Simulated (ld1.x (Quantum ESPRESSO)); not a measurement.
**How the radius of the model core shapes a PAW potential for Co**

One potential is built and tested. Then the radius of the model core is changed, to learn what it costs or gains.

The numbers are computed with ld1.x (Quantum ESPRESSO) 7.5 (LDA (PZ), scalar-relativistic, spin-unpolarised reference atom).

2 further runs of the same task are left out: 2 set aside as unsound or not needed.

## (1) Starting point

Typed settings, in words:

```
element                 : cobalt (Co, Z = 27)
type                    : PAW
frozen core             : [Ar]
valence charge          : 9
reference configuration : 3d7 4s2 4p0
partial waves           : 4s (bound): rcut 1.75, rcutus 2.25 bohr; 4s channel at 0.8 Ry: rcut 1.75, rcutus 2.25 bohr; 4p (bound, empty): rcut 2.55, rcutus 3.55 bohr; 4p channel at 0.65 Ry: rcut 2.55, rcutus 3.55 bohr; 3d (bound): rcut 0.80, rcutus 0.90 bohr; 3d channel at 2.45 Ry: rcut 0.80, rcutus 0.90 bohr
local potential         : all-electron potential smoothed inside 3.50 bohr (lloc = -1)
core correction         : Bessel-smoothed model core, default radius (core density twice the valence density)
augmentation charge     : PSQ, inside the norm-conserving radii
```

The outer shells as boxes (Hund's rule for the drawing; the calculation is spin-unpolarised):

```
[Ar] core
3d [↑↓][↑↓][↑ ][↑ ][↑ ]
4s [↑↓]
4p [  ][  ][  ]
```

## (2) The first potential

Input file Co.in:

```
 &input
   title='Co', zed=27., rel=1, dft='PZ', iswitch=3,
   config='[Ar] 3d7 4s2 4p0',
   nld=3, rlderiv=3.85, eminld=-3.0, emaxld=5.0, deld=0.02
 /
 &inputp
   pseudotype=3, lpaw=.true., tm=.true., lloc=-1, rcloc=3.50,
   nlcc=.true., new_core_ps=.true.,
   which_augfun='PSQ', rmatch_augfun_nc=.true.,
   file_pseudopw='Co.UPF', file_wfcaegen='ae.wfc', file_wfcncgen='nc.wfc', file_beta='beta', file_chi='chi', file_wfcusgen='us.wfc'
 /
6
4S  1  0   2.00   0.00  1.75  2.25  0.0
4S  1  0   0.00   0.80  1.75  2.25  0.0
4P  2  1   0.00   0.00  2.55  3.55  0.0
4P  2  1   0.00   0.65  2.55  3.55  0.0
3D  3  2   7.00   0.00  0.80  0.90  0.0
3D  3  2   0.00   2.45  0.80  0.90  0.0
 &test
   configts(1)='3d7 4s2 4p0'
 /
```

The run is started by

```console
$ ld1.x < Co.in > Co.out
```

What the program wrote to Co.out (without the banner and most projector matrices):

```text
     Program LD1 v.7.5
     --------------------------- All-electron run ----------------------------

     Co
     scalar relativistic calculation

     atomic number is 27.00
     dft =PZ   lsd =0 sic =0 latt =0  beta=0.20 tr2=1.0E-14
     Exchange-correlation= PZ
                           (   1   1   0   0   0   0   0)
     mesh =1193 r(mesh) =  99.89935 a.u. xmin = -7.00 dx = 0.01250
     1 Ry =  13.60569312 eV, c = 137.03599908

     n l     nl                  e(Ry)          e(Ha)          e(eV)
     1 0     1S 1( 2.00)      -556.8808      -278.4404     -7576.7497
     2 0     2S 1( 2.00)       -65.9353       -32.9676      -897.0949
     2 1     2P 1( 6.00)       -56.5540       -28.2770      -769.4561
     3 0     3S 1( 2.00)        -7.4873        -3.7436      -101.8698
     3 1     3P 1( 6.00)        -4.8151        -2.4075       -65.5123
     3 2     3D 1( 7.00)        -0.6217        -0.3109        -8.4589
     4 0     4S 1( 2.00)        -0.4175        -0.2087        -5.6803
     4 1     4P 1( 0.00)        -0.1022        -0.0511        -1.3908

     final scf error:  4.4E-15 reached in  25 iterations

     Etot =   -2781.547307 Ry,   -1390.773653 Ha,  -37844.879062 eV

     Ekin =    2816.209536 Ry,    1408.104768 Ha,   38316.482721 eV
     Encl =   -6668.364810 Ry,   -3334.182405 Ha,  -90727.725233 eV
     Eh   =    1184.397073 Ry,     592.198537 Ha,   16114.543115 eV
     Exc  =    -113.789107 Ry,     -56.894553 Ha,   -1548.179664 eV

     normalization and overlap integrals

     s(1S/1S) =  1.000000  <r> =   0.0563  <r2> =    0.0043  r(max) =   0.0370
     s(2S/2S) =  1.000000  <r> =   0.2560  <r2> =    0.0774  r(max) =   0.2131
     s(2P/2P) =  1.000000  <r> =   0.2252  <r2> =    0.0623  r(max) =   0.1723
     s(3S/3S) =  1.000000  <r> =   0.7752  <r2> =    0.6947  r(max) =   0.6731
     s(3P/3P) =  1.000000  <r> =   0.8170  <r2> =    0.7891  r(max) =   0.6816
     s(3D/3D) =  1.000000  <r> =   1.0712  <r2> =    1.5565  r(max) =   0.6648
     s(4S/4S) =  1.000000  <r> =   2.8687  <r2> =    9.6029  r(max) =   2.2914
     s(4P/4P) =  1.000000  <r> =   4.2636  <r2> =   21.9500  r(max) =   3.2113

     ------------------------ End of All-electron run ------------------------

     --------------------- Generating PAW atomic setup --------------------

      Generating local potential from pseudized AE potential:
      Matching radius rcloc =   3.5000

      Local pseudo, rcloc= 3.505 Estimated cut-off energy=     1.97 Ry

      Computing core charge for nlcc:

       r > 0.44 : true rho core
      Core charge pseudized with two Bessel functions
      Integrated core pseudo-charge :  11.63
      Wfc-us  4S rcutus= 2.235  Estimated cut-off energy=     8.81 Ry
      Wfc-us  4S rcutus= 2.235  Estimated cut-off energy=    10.99 Ry
      Wfc-us  4P rcutus= 3.594  Estimated cut-off energy=     5.88 Ry
      Wfc-us  4P rcutus= 3.594  Estimated cut-off energy=     9.23 Ry
      Wfc-us  3D rcutus= 0.909  Estimated cut-off energy=   136.89 Ry
      Wfc-us  3D rcutus= 0.909  Estimated cut-off energy=   150.83 Ry

     Required augmentation: PSQ   radius:    3.550000

     Q pseudized with Bessel functions
     Expected ecutrho=     717.2723 due to l1=  2   l2=  2

     Estimated PAW energy = -156.671836 Ryd

     The PAW screened D coefficients
     0.18561     0.21449     0.00000     0.00000     0.00000     0.00000
     0.21449     0.23729     0.00000     0.00000     0.00000     0.00000
     0.00000     0.00000     0.02174     0.02000     0.00000     0.00000
     0.00000     0.00000     0.02000     0.01616     0.00000     0.00000
     0.00000     0.00000     0.00000     0.00000    -9.57250    -5.83920
     0.00000     0.00000     0.00000     0.00000    -5.83920    -4.56024

     The PAW descreened D coefficients (US)
     0.08709     0.09503     0.00000     0.00000     0.00000     0.00000
     0.09503     0.09319     0.00000     0.00000     0.00000     0.00000
     0.00000     0.00000    -0.06870    -0.08942     0.00000     0.00000
     0.00000     0.00000    -0.08942    -0.12164     0.00000     0.00000
     0.00000     0.00000     0.00000     0.00000    -9.29603    -5.62475
     0.00000     0.00000     0.00000     0.00000    -5.62475    -4.35604

     ------------------- End of pseudopotential generation -------------------

     [... the all-electron block is printed once more ...]


     Computing logarithmic derivative in   3.84946
     Computing logarithmic derivative in   3.84946
     Computing the partial wave expansion
     R is outside the sphere for l=    0 j= 0.00
     R is outside the sphere for l=    0 j= 0.00
     R is outside the sphere for l=    1 j= 0.00
     R is outside the sphere for l=    1 j= 0.00
     R is outside the sphere for l=    2 j= 0.00
     R is outside the sphere for l=    2 j= 0.00

     ---------------------- Testing the pseudopotential ----------------------

     Co
     scalar relativistic calculation

     atomic number is 27.00   valence charge is  9.00
     dft = SLA  PZ   NOGX NOGC   lsd =0 sic =0 latt =0  beta=0.20 tr2=1.0E-14
     mesh =1193 r(mesh) =  99.89935 xmin = -7.00 dx = 0.01250

     n l     nl             e AE (Ry)        e PS (Ry)    De AE-PS (Ry)
     3 2     3D   1( 7.00)       -0.62172       -0.62172        0.00000
     1 0     4S   1( 2.00)       -0.41749       -0.41749        0.00000
     2 1     4P   1( 0.00)       -0.10222       -0.10222        0.00000

     eps = 2.5E-15  iter =  4

     Etot =   -2781.547307 Ry,   -1390.773653 Ha,  -37844.879062 eV
     Etotps =  -156.671836 Ry,     -78.335918 Ha,   -2131.628928 eV

     Ekin =     117.280590 Ry,      58.640295 Ha,    1595.683723 eV
     Encl =    -215.982049 Ry,    -107.991025 Ha,   -2938.585485 eV
     Ehrt =      55.818728 Ry,      27.909364 Ha,     759.452485 eV
     Ecxc =    -113.789106 Ry,     -56.894553 Ha,   -1548.179651 eV
     (Ecc =     -28.268731 Ry,     -14.134365 Ha,    -384.615675 eV)

     ---------------------- End of pseudopotential test ----------------------
```

It took 3.5 s on 1 thread, shared host. (Generation and the later configuration tests together.)

Partial waves on a coarse radial grid (AE all-electron, PS pseudo):

```
r (bohr)    4p AE   4p PS
   0.178   0.0897  0.0057
   0.355  -0.0764  0.0223
   0.533  -0.1723  0.0490
   0.710  -0.1578  0.0841
   0.888  -0.0845  0.1262
   1.065   0.0079  0.1725
   1.243   0.1007  0.2213
   1.420   0.1844  0.2698
   1.598   0.2572  0.3164
   1.775   0.3178  0.3591
   1.953   0.3678  0.3968
   2.130   0.4076  0.4285
   2.308   0.4389  0.4540
   2.485   0.4624  0.4732
   2.662   0.4794  0.4867
   2.840   0.4907  0.4952
   3.018   0.4971  0.4994
   3.195   0.4993  0.5002
   3.373   0.4979  0.4981
   3.550   0.4936  0.4936
   3.728   0.4868  0.4868
   3.905   0.4779  0.4779
   4.083   0.4672  0.4672
   4.260   0.4553  0.4553
   4.438   0.4422  0.4422
   4.615   0.4284  0.4284
```

(Continued in part 2 of 3.)
